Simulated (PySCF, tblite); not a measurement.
# C4H11ClGe2: geometry, infrared bands and NMR shifts

What infrared bands and NMR shifts should C4H11ClGe2 (`C=C[CH2][GeH2][Ge@@H]([CH3])[Cl]`) show?

The runs use tblite 0.8.0 and PySCF 2.14.0, with density-fitted response routines of our own; the level of theory stands in each step. All values are computed, except where a source is named. Atoms count from 0, in the outputs and in this text.

## Step 1: The molecule as given

18 atoms, charge 0, multiplicity 1; geometry from: force field or distance geometry start.

Bonds of the start (Å): C0–C1 1.32, C1–C2 1.49, C2–Ge3 1.92, Ge3–Ge4 2.39, Ge4–C5 1.94, Ge4–Cl6 2.15, C0–H7 1.10, C0–H8 1.09, C1–H9 1.11, C2–H10 1.11, C2–H11 1.13, Ge3–H12 1.56, Ge3–H13 1.55, Ge4–H14 1.57, C5–H15 1.12, C5–H16 1.10, C5–H17 1.11.

## Step 2: Optimising the geometry with GFN2-xTB

Job settings and geometry (Å):

```
{"job": {"kind": "relax", "xc": "GFN2-xTB", "basis": "xTB"}, "charge": 0, "multiplicity": 1}
C     -1.982400     1.930900    -0.626400
C     -2.154900     0.712500    -0.136700
C     -1.619500    -0.475400    -0.863600
Ge    -0.318100    -1.489200     0.120300
Ge     1.821800    -0.925000    -0.793700
C      2.551300     0.583600     0.181500
Cl     3.175900    -2.596800    -0.880400
H     -2.344700     2.834600    -0.124400
H     -1.466200     2.042500    -1.584000
H     -2.665500     0.535000     0.831600
H     -1.159700    -0.098900    -1.803000
H     -2.529200    -1.079900    -1.133200
H     -0.561500    -2.998300    -0.187800
H     -0.366800    -1.239100     1.647600
H      1.524300    -0.419600    -2.255100
H      2.628500     0.407400     1.284100
H      1.904300     1.463100     0.014900
H      3.553800     0.819100    -0.232800
```

Command:

```
$ OMP_NUM_THREADS=1 python probes_run.py task.json out
```

The driver reads the jobs from task.json and runs them one after another.

What it wrote:

```text
step      E/eV     max force
  0    -614.35647    1.959
  1    -614.49522    0.628
  2    -614.54136    0.360
  3    -614.55981    0.355
  4    -614.58568    0.470
  5    -614.60845    0.391
  6    -614.62551    0.361
  7    -614.63518    0.307
  8    -614.64645    0.308
  9    -614.65642    0.250
 10    -614.66381    0.175
 11    -614.66808    0.143
 12    -614.67148    0.161
 13    -614.67531    0.164
 14    -614.67873    0.143
 15    -614.68094    0.093
 16    -614.68252    0.094
 17    -614.68438    0.111
 18    -614.68702    0.132
 19    -614.69018    0.152
 20    -614.69324    0.154
 21    -614.69596    0.142
 22    -614.69849    0.120
 23    -614.70076    0.100
 24    -614.70257    0.083
 25    -614.70398    0.083
 26    -614.70524    0.088
 27    -614.70656    0.095
 28    -614.70798    0.104
 29    -614.70943    0.100
 30    -614.71092    0.104
 31    -614.71245    0.106
 32    -614.71393    0.131
 33    -614.71531    0.125
 34    -614.71661    0.083
 35    -614.71781    0.075
 36    -614.71891    0.083
 37    -614.71995    0.121
 38    -614.72090    0.119
 39    -614.72175    0.079
 40    -614.72248    0.083
 41    -614.72309    0.079
 42    -614.72360    0.073
 43    -614.72403    0.073
 44    -614.72442    0.051
 45    -614.72476    0.062
 46    -614.72505    0.048
 47    -614.72530    0.039
 48    -614.72552    0.039
 49    -614.72572    0.040
 50    -614.72596    0.048
 51    -614.72627    0.041
 52    -614.72663    0.051
 53    -614.72698    0.044
 54    -614.72730    0.042
 55    -614.72757    0.046
 56    -614.72784    0.046
 57    -614.72814    0.042
 58    -614.72848    0.048
 59    -614.72885    0.050
 60    -614.72921    0.045
 61    -614.72957    0.055
 62    -614.72992    0.052
 63    -614.73030    0.054
 64    -614.73069    0.057
 65    -614.73108    0.052
 66    -614.73150    0.059
 67    -614.73200    0.066
 68    -614.73264    0.064
 69    -614.73329    0.060
 70    -614.73383    0.060
 71    -614.73425    0.056
 72    -614.73464    0.044
 73    -614.73495    0.039
 74    -614.73519    0.033
 75    -614.73540    0.035
 76    -614.73567    0.044
 77    -614.73605    0.057
 78    -614.73662    0.064
 79    -614.73721    0.058
 80    -614.73771    0.051
 81    -614.73810    0.050
 82    -614.73858    0.062
 83    -614.73936    0.089
 84    -614.74063    0.097
 85    -614.74196    0.097
 86    -614.74324    0.144
 87    -614.74455    0.118
 88    -614.74659    0.095
 89    -614.74830    0.116
 90    -614.75030    0.082
 91    -614.75141    0.060
 92    -614.75209    0.063
 93    -614.75269    0.066
 94    -614.75356    0.082
 95    -614.75502    0.072
 96    -614.75591    0.051
 97    -614.75637    0.079
 98    -614.75693    0.051
 99    -614.75756    0.049
100    -614.75837    0.062
101    -614.75866    0.048
102    -614.75891    0.033
103    -614.75907    0.031
104    -614.75927    0.036
105    -614.75954    0.056
106    -614.75998    0.071
107    -614.76053    0.066
108    -614.76099    0.041
109    -614.76124    0.034
110    -614.76139    0.030
111    -614.76154    0.031
112    -614.76175    0.030
113    -614.76196    0.038
114    -614.76218    0.036
115    -614.76243    0.037
116    -614.76274    0.047
117    -614.76309    0.046
118    -614.76338    0.043
119    -614.76360    0.032
120    -614.76378    0.032
121    -614.76399    0.039
122    -614.76425    0.035
123    -614.76449    0.033
124    -614.76466    0.024
125    -614.76478    0.024
126    -614.76486    0.021
127    -614.76492    0.023
128    -614.76497    0.018
129    -614.76500    0.011
130    -614.76502    0.009
```

Along the way: (not every step is listed)

```csv
step,energy from step 0 (eV),largest force (eV/Å)
0,0.0000,1.9592
1,-0.1388,0.6279
2,-0.1849,0.3604
3,-0.2033,0.3553
4,-0.2292,0.4705
5,-0.2520,0.3914
6,-0.2690,0.3614
7,-0.2787,0.3067
8,-0.2900,0.3079
19,-0.3337,0.1522
30,-0.3545,0.1040
41,-0.3666,0.0791
52,-0.3702,0.0515
63,-0.3738,0.0538
74,-0.3787,0.0329
85,-0.3855,0.0969
96,-0.3994,0.0507
107,-0.4041,0.0660
118,-0.4069,0.0434
125,-0.4083,0.0237
126,-0.4084,0.0209
127,-0.4085,0.0226
128,-0.4085,0.0179
129,-0.4085,0.0110
130,-0.4086,0.0094
```

Close pairs (by a distance rule), those that changed most:

```csv
bond,before (Å),after (Å),change (Å)
C2–Ge3,1.921,1.998,+0.077
Ge4–C5,1.939,1.984,+0.046
Ge3–H12,1.559,1.517,-0.043
Ge4–H14,1.575,1.537,-0.038
Ge4–Cl6,2.153,2.117,-0.036
C2–H11,1.125,1.090,-0.035
Ge3–H13,1.548,1.516,-0.032
Ge3–Ge4,2.394,2.426,+0.032
```

The next job starts from the end point, and lists it.

## Step 3: Vibrational analysis with GFN2-xTB

Job settings and geometry (Å):

```
{"job": {"kind": "ir", "xc": "GFN2-xTB", "basis": "xTB"}, "charge": 0, "multiplicity": 1}
C     -1.335827     1.787983    -0.789403
C     -1.869746     0.756502    -0.156706
C     -1.978854    -0.610499    -0.728306
Ge    -0.423607    -1.700240    -0.107449
Ge     1.659757    -0.693414    -0.837522
C      2.294424     0.799493     0.305455
Cl     3.218165    -2.125556    -0.887370
H     -1.258038     2.760544    -0.333153
H     -0.977927     1.703876    -1.804064
H     -2.223916     0.868076     0.860788
H     -1.958716    -0.575781    -1.818400
H     -2.902805    -1.094358    -0.412531
H     -0.600120    -3.144882    -0.534460
H     -0.468139    -1.780870     1.405927
H      1.567506    -0.189551    -2.286482
H      2.385476     0.465737     1.336347
H      1.595553     1.629987     0.272397
H      3.268053     1.149270    -0.026245
```

What it wrote:

```text
mode    cm-1     km/mol
  1      20.9      0.63
  2      42.8      0.45
  3      54.8      0.16
  4      73.2      1.02
  5      98.9      1.23
  6     105.0      0.42
  7     121.1      1.72
  8     149.3      5.36
  9     185.4      0.39
 10     238.7      0.72
 11     330.5     18.29
 12     367.0     70.02
 13     412.9      4.92
 14     506.7     33.55
 15     538.3    324.43
 16     557.5     21.38
 17     569.3    171.66
 18     609.1    163.02
 19     658.7     27.09
 20     697.9     48.61
 21     760.9    179.64
 22     782.6    128.78
 23     806.8    114.03
 24     847.7    161.62
 25     882.7      7.75
 26     949.6      8.75
 27    1008.8     15.07
 28    1030.7     30.12
 29    1149.7     36.42
 30    1180.7      2.75
 31    1288.0      3.16
 32    1311.3      7.13
 33    1405.6      3.89
 34    1440.8      2.29
 35    1450.9      0.53
 36    1454.2      0.55
 37    1698.4     15.26
 38    1721.5    399.64
 39    1845.2    409.47
 40    1921.1    577.06
 41    2961.5     26.17
 42    2969.9     21.01
 43    3009.4     14.88
 44    3019.3     13.00
 45    3026.5     18.66
 46    3041.2     35.81
 47    3082.4     26.57
 48    3117.9     46.37
```

Which atoms move in the most intense modes:

```
cm⁻¹  km/mol                        atoms
 538   324.4           H13 40 %, H14 40 %
 569   171.7                     H12 73 %
 609   163.0           H14 61 %, H13 17 %
 761   179.6  H17 33 %, H16 32 %, C5 15 %
 848   161.6           H13 46 %, H12 43 %
1722   399.6                     H14 97 %
1845   409.5           H12 54 %, H13 43 %
1921   577.1           H13 55 %, H12 44 %
```

## Step 4: Shielding tensors: PBE0/pcSseg-1

The job, as its differences from that of step 3:

```diff
@@ -1,2 +1,2 @@
-{"job": {"kind": "ir", "xc": "GFN2-xTB", "basis": "xTB"}, "charge": 0, "multiplicity": 1}
+{"job": {"kind": "nmr", "xc": "PBE0", "basis": "pcSseg-1"}, "charge": 0, "multiplicity": 1}
 C     -1.335827     1.787983    -0.789403
```

With the program's defaults for keys left out, this is: GIAO PBE0/pcSseg-1 NMR shielding, non-relativistic, gas phase.

What it wrote:

```text
coarse grid: 69064 points
cycle   1  E = -4771.7971687797  dE = -8.703e-01  |g| = 1.274e+00  |ddm| = 3.920e+00
cycle   2  E = -4771.7214899040  dE =  7.568e-02  |g| = 1.350e+00  |ddm| = 1.483e+00
cycle   3  E = -4771.9333733629  dE = -2.119e-01  |g| = 1.270e-01  |ddm| = 9.910e-01
cycle   4  E = -4771.9364445406  dE = -3.071e-03  |g| = 3.145e-02  |ddm| = 1.557e-01
cycle   5  E = -4771.9367360463  dE = -2.915e-04  |g| = 5.146e-03  |ddm| = 3.799e-02
cycle   6  E = -4771.9367410046  dE = -4.958e-06  |g| = 2.278e-03  |ddm| = 6.228e-03
final grid: 141752 points
cycle   7  E = -4771.9367227521  dE =  9.582e-07  |g| = 3.146e-03  |ddm| = 4.877e-03
cycle   8  E = -4771.9367196406  dE =  3.111e-06  |g| = 4.814e-03  |ddm| = 6.148e-03
cycle   9  E = -4771.9367249586  dE = -5.318e-06  |g| = 5.183e-04  |ddm| = 3.743e-03
cycle  10  E = -4771.9367250256  dE = -6.703e-08  |g| = 6.465e-05  |ddm| = 4.959e-04
cycle  11  E = -4771.9367250262  dE = -5.602e-10  |g| = 3.643e-06  |ddm| = 4.373e-05
converged SCF energy = -4771.9367250262

GIAO shielding tensors (ppm)
atom      isotropic    diamagn.    paramagn.     s11        s22        s33       span
  0 C       68.070     256.410    -188.340    -44.076     88.709    159.578    203.654
  1 C       40.143     258.084    -217.941    -85.589     43.349    162.668    248.256
  2 C      163.620     252.623     -89.003    145.099    160.225    185.536     40.437
  3 Ge    1541.608    2755.950   -1214.343   1435.888   1534.985   1653.950    218.062
  4 Ge    1324.211    2756.530   -1432.318   1177.610   1318.688   1476.336    298.726
  5 C      176.235     252.260     -76.026    153.805    182.779    192.120     38.315
  6 Cl    1020.800    1148.041    -127.241    953.940   1028.620   1079.840    125.900
  7 H       26.606      30.980      -4.373     23.012     26.492     30.316      7.304
  8 H       26.487      32.736      -6.249     21.843     26.607     31.012      9.169
  9 H       25.388      32.698      -7.310     22.138     25.797     28.230      6.092
 10 H       29.465      31.489      -2.024     26.245     27.059     35.093      8.848
 11 H       29.670      29.920      -0.250     24.683     27.119     37.207     12.524
 12 H       27.455      29.342      -1.887     20.220     22.664     39.481     19.261
 13 H       27.752      30.333      -2.581     21.540     23.157     38.559     17.018
 14 H       25.892      29.432      -3.540     18.796     22.322     36.557     17.761
 15 H       30.696      31.004      -0.308     26.620     28.165     37.303     10.683
 16 H       31.308      33.114      -1.807     25.324     29.621     38.978     13.654
 17 H       30.681      28.373       2.308     25.409     27.837     38.796     13.387
```

Run time: 98 s. Hardware: 1 thread of Arm Neoverse N1, shared host; peak memory 1 GiB.

Shifts follow as δ = σ(reference) − σ, with reference shieldings (ppm) from runs at the same level and on the same kind of geometry: ¹H TMS 31.72, ¹³C TMS 186.9, ⁷³Ge GeMe4 1331, ³⁵Cl HCl 950. The references are single molecules in the gas phase. Atoms listed in one row are averaged.

| atoms | environment | σ (ppm) | δ (ppm) |
| --- | --- | --- | --- |
| C1 | alkene CH | 40.1 | 146.8 |
| C0 | terminal =CH2 carbon | 68.1 | 118.9 |
| C2 | allylic sp3 CH2 bonded to Ge | 163.6 | 23.3 |
| C5 | methyl carbon bonded to Ge | 176.2 | 10.7 |
| H9 | hydrogen on an alkene CH | 25.39 | 6.33 |
| H14 | hydrogen on a germanium bonded to C, Cl, Ge | 25.89 | 5.83 |
| H8 | hydrogen on a terminal =CH2 carbon | 26.49 | 5.23 |
| H7 | hydrogen on a terminal =CH2 carbon | 26.61 | 5.11 |
| H12 | hydrogen on a germanium bonded to C, Ge | 27.45 | 4.26 |
| H13 | hydrogen on a germanium bonded to C, Ge | 27.75 | 3.96 |
| H10 | hydrogen on an allylic sp3 CH2 bonded to Ge | 29.47 | 2.25 |
| H11 | hydrogen on an allylic sp3 CH2 bonded to Ge | 29.67 | 2.05 |
| H15, H16, H17 | hydrogen on a methyl carbon bonded to Ge | 30.89 | 0.82 |
| Ge4 | germanium bonded to C, Cl, Ge, H | 1324 | 7 |
| Ge3 | germanium bonded to C, Ge, 2 H | 1542 | -211 |
| Cl6 | chlorine bonded to Ge | 1021 | -71 |

Charges from the same density, by scheme (e):

```csv
atoms,Mulliken,IAO,Hirshfeld,ESP fit
C0,-0.17,-0.34,-0.11,-0.54
C1,-0.23,-0.12,-0.04,-0.06
C2,-0.42,-0.49,-0.14,-0.30
Ge3,0.18,0.36,0.25,0.17
Ge4,0.38,0.59,0.30,0.33
C5,-0.53,-0.67,-0.20,-0.47
Cl6,-0.35,-0.32,-0.18,-0.23
```

Mayer bond orders: C0–C1 1.95, C1–C2 1.03, C2–Ge3 0.92, Ge3–Ge4 0.91, Ge4–C5 1.01, Ge4–Cl6 0.93.

## Step 5: What came out

```
                                                              quantity                                                     value
                             strongest single infrared mode (GFN2-xTB)                                     1921 cm⁻¹, 577 km/mol
                                          zero-point energy (GFN2-xTB)                                             79.3 kcal/mol
                                ¹³C shifts against TMS (PBE0/pcSseg-1)                              146.8, 118.9, 23.3, 10.7 ppm
¹H shifts against TMS (PBE0/pcSseg-1, means over atoms taken as alike)  6.33, 5.83, 5.23, 5.11, 4.26, 3.96, 2.25, 2.05, 0.82 ppm
                             ⁷³Ge shifts against GeMe4 (PBE0/pcSseg-1)                                               7, -211 ppm
                               ³⁵Cl shifts against HCl (PBE0/pcSseg-1)                                                   -71 ppm
```

What this shows: The optimisation took 130 steps and gained 0.409 eV; among the close pairs (by a distance rule), C2–Ge3 changed most, from 1.921 to 1.998 Å. No mode is imaginary among the 48: a minimum at this level. The strongest single mode, at 1921 cm⁻¹, moves mainly H13 and H12. Unscaled tight-binding wavenumbers are off by several per cent, some by more. Its intensities can rank the bands wrongly. C1 (alkene CH) lies farthest downfield among carbon, at 146.8 ppm; the olefinic region. The most deshielded hydrogen is H9 (hydrogen on an alkene CH), at 6.33 ppm: olefinic region. At PBE0/pcSseg-1: Shielding is most anisotropic at Ge4 (span 299 ppm, paramagnetic term -1432 ppm). Spin-orbit coupling is left out, which matters for shieldings and couplings at and beside the heavy atoms.
